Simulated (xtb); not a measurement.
**GFN2-xTB run of CH7BOSi (SMILES C[SiH2]BO)**

We compute a geometry optimisation of CH7BOSi. 

The calculation is run with xtb 6.7.1.

4 further runs of the same task are left out: 4 set aside as unsound or not needed.

## (1) The system as given

The species is CH7BOSi (11 atoms), meant as a singlet with charge 0. SMILES: `C[SiH2]BO`. The shape comes from a force field and isn't a relaxed structure. This is one conformer, not always the lowest. The run starts from this shape.

Bond lengths: C1–Si2 1.807 Å, Si2–B3 1.937 Å, B3–O4 1.403 Å, C1–H5 1.152 Å, C1–H6 1.114 Å, C1–H7 1.138 Å, Si2–H8 1.457 Å, Si2–H9 1.483 Å, B3–H10 1.197 Å, O4–H11 0.960 Å. Some angles: C1–Si2–B3 109.3°, Si2–B3–O4 120.6°, C1–Si2–H8 110.6°, C1–Si2–H9 107.6°, B3–Si2–H8 110.3°, B3–Si2–H9 109.4°, Si2–C1–H5 110.6°, Si2–C1–H6 114.4°, Si2–C1–H7 111.6°, Si2–B3–H10 119.9°.

## (2) A geometry optimisation at GFN2-xTB

Input file start.xyz:

```xyz
11
CH7BOSi
C     -0.28600000     1.35150000    -0.55580000
Si     0.52850000    -0.25090000    -0.74320000
B     -0.03520000    -1.42670000     0.68920000
O     -0.88500000    -0.96030000     1.70320000
H     -1.43030000     1.23530000    -0.62650000
H     -0.06160000     1.87300000     0.40260000
H      0.00300000     2.06890000    -1.39120000
H      0.20820000    -0.84040000    -2.03680000
H      1.99070000    -0.02380000    -0.64740000
H      0.44420000    -2.51950000     0.78840000
H     -0.41120000    -0.56410000     2.43810000
```

The run is started by

```bash
$ xtb start.xyz -c 0 --json -o --gfn2 -P 1 > out.txt
```

What it wrote:

```text
* xtb version 6.7.1
[...]
          :  # basis functions                  29          :
[...]
          :  # electrons                        24          :
[...]
          :  Hamiltonian                  GFN2-xTB          :
[...]
          :  net charge                          0          :
          :  unpaired electrons                  0          :
[...]
   *** convergence criteria satisfied after 12 iterations ***
[...]
   *** GEOMETRY OPTIMIZATION CONVERGED AFTER 23 ITERATIONS ***
[...]
   *** convergence criteria satisfied after 3 iterations ***
[...]
         ::                     SUMMARY                     ::
         :::::::::::::::::::::::::::::::::::::::::::::::::::::
         :: total energy             -12.753300482346 Eh    ::
         :: gradient norm              0.000647305491 Eh/a0 ::
         :: HOMO-LUMO gap              3.571472318622 eV    ::
         ::.................................................::
         :: SCC energy               -12.884502565742 Eh    ::
         :: -> isotropic ES            0.049310081574 Eh    ::
         :: -> anisotropic ES          0.005991397042 Eh    ::
         :: -> anisotropic XC          0.001778063419 Eh    ::
         :: -> dispersion             -0.005346354035 Eh    ::
         :: repulsion energy           0.131202083396 Eh    ::
         :: add. restraining           0.000000000000 Eh    ::
         :: total charge               0.000000000000 e     ::
         :::::::::::::::::::::::::::::::::::::::::::::::::::::
[...]
        12        2.0000           -0.3599631              -9.7951 (HOMO)
        13                         -0.2287139              -6.2236 (LUMO)
[...]
     #   Z          covCN         q      C6AA      α(0)
     1   6          3.649    -0.201    24.855     7.162
     2  14          3.637     0.387   100.482    19.226
     3   5          2.655     0.258    17.766     7.099
     4   8          1.595    -0.422    21.316     6.231
     5   1          0.925     0.021     2.723     2.581
     6   1          0.925     0.021     2.715     2.577
     7   1          0.925     0.020     2.736     2.586
     8   1          0.914    -0.114     6.103     3.864
     9   1          0.914    -0.114     6.075     3.855
    10   1          0.932    -0.147     7.546     4.295
    11   1          0.805     0.292     0.745     1.355
[...]
     #   Z sym  total        # sym  WBO       # sym  WBO       # sym  WBO
 ---------------------------------------------------------------------------
     1   6      3.974 --     7      0.993     6      0.990     5      0.989
                             2      0.920
     2  14      3.585 --     1      0.920     8      0.893     9      0.893
                             3      0.861
     3   5      3.309 --     4      1.361    10      0.969     2      0.861
     4   8      2.251 --     3      1.361    11      0.887
     5   1      1.000 --     1      0.989
     6   1      1.000 --     1      0.990
     7   1      1.000 --     1      0.993
     8   1      0.987 --     2      0.893
     9   1      0.987 --     2      0.893
    10   1      0.978 --     3      0.969
    11   1      0.915 --     4      0.887
[...]
molecular dipole:
                 x           y           z       tot (Debye)
 q only:       -0.057      -0.403       0.409
   full:       -0.395      -0.447       1.025       3.014
molecular quadrupole (traceless):
[...]
          | TOTAL ENERGY              -12.753300482346 Eh   |
          | GRADIENT NORM               0.000647305491 Eh/α |
          | HOMO-LUMO GAP               3.571472318622 eV   |
           -------------------------------------------------
[...]
```

Standard error:

```text
normal termination of xtb
```

It also wrote xtbopt.xyz:

```text
11
 energy: -12.753300482346 gnorm: 0.000647305491 xtb: 6.7.1 (unknown-commit)
C           -0.28591061500738        1.48243477402895       -0.66151590084413
Si           0.53041820516913       -0.23866967916302       -0.71609946710421
B            0.10652001773236       -1.35288611849122        0.85593940451102
O           -0.64895522082553       -0.80944994226737        1.81048624241922
H           -1.36995299701692        1.40427444005475       -0.68302345716500
H           -0.01735945825603        2.01609319369634        0.24644374558711
H            0.01636472374327        2.09420562693963       -1.50605269153759
H            0.11924312867234       -0.84946398950153       -1.99917460398145
H            1.98031287474737       -0.00542029130356       -0.89342128909102
H            0.50091630879045       -2.46724549851218        0.98131078101647
H           -0.86629696774904       -1.33087251548068        2.58570723618964
```

Run time: 0.086 s. Hardware: 1 thread of Arm Neoverse V2, shared host.

Steps, from the record of the run:

```
step  energy from the first frame kept (eV)
   0                                 0.0000
   1                                -0.2840
   2                                -0.3538
   3                                -0.4362
   4                                -0.5449
   5                                -0.6406
   6                                -0.7152
   7                                -0.8351
   8                                -0.8814
   9                                -0.9486
  10                                -0.9882
  11                                -1.0176
  12                                -1.0283
  13                                -1.0311
  14                                -1.0327
  15                                -1.0335
  16                                -1.0347
  17                                -1.0354
  18                                -1.0360
  19                                -1.0365
  20                                -1.0368
  21                                -1.0370
  22                                -1.0371
```

After the run. Bond lengths: C1–Si2 1.906 Å, Si2–B3 1.973 Å, B3–O4 1.333 Å, C1–H5 1.087 Å, C1–H6 1.087 Å, C1–H7 1.086 Å, Si2–H8 1.479 Å, Si2–H9 1.479 Å, B3–H10 1.189 Å, O4–H11 0.959 Å. Some angles: C1–Si2–B3 113.3°, Si2–B3–O4 117.5°, C1–Si2–H8 106.2°, C1–Si2–H9 106.3°, B3–Si2–H8 113.5°, B3–Si2–H9 113.3°, Si2–C1–H5 111.2°, Si2–C1–H6 111.2°, Si2–C1–H7 111.6°, Si2–B3–H10 122.8°.

## (3) Results

Level: GFN2-xTB.

| quantity | value |
| --- | --- |
| total energy at the end | -12.75330 Eh |
| dipole moment | 3.01 D |
| HOMO energy | -9.80 eV |
| LUMO energy | -6.22 eV |
| HOMO–LUMO gap | 3.57 eV |
| dispersion energy | -14.04 kJ/mol |
| mean polarisability (D4 model) | 60.8 bohr³ |

In words: At the final geometry: Bond lengths: C1–Si2 1.906 Å, Si2–B3 1.973 Å, B3–O4 1.333 Å, C1–H5 1.087 Å, C1–H6 1.087 Å, C1–H7 1.086 Å, Si2–H8 1.479 Å, Si2–H9 1.479 Å, B3–H10 1.189 Å, O4–H11 0.959 Å. Some angles: C1–Si2–B3 113.3°, Si2–B3–O4 117.5°, C1–Si2–H8 106.2°, C1–Si2–H9 106.3°, B3–Si2–H8 113.5°, B3–Si2–H9 113.3°, Si2–C1–H5 111.2°, Si2–C1–H6 111.2°, Si2–C1–H7 111.6°, Si2–B3–H10 122.8°. The optimisation took 23 steps and changed the energy by -1.037 eV. Mulliken charges run from -0.42 on O4 to +0.39 on Si2.
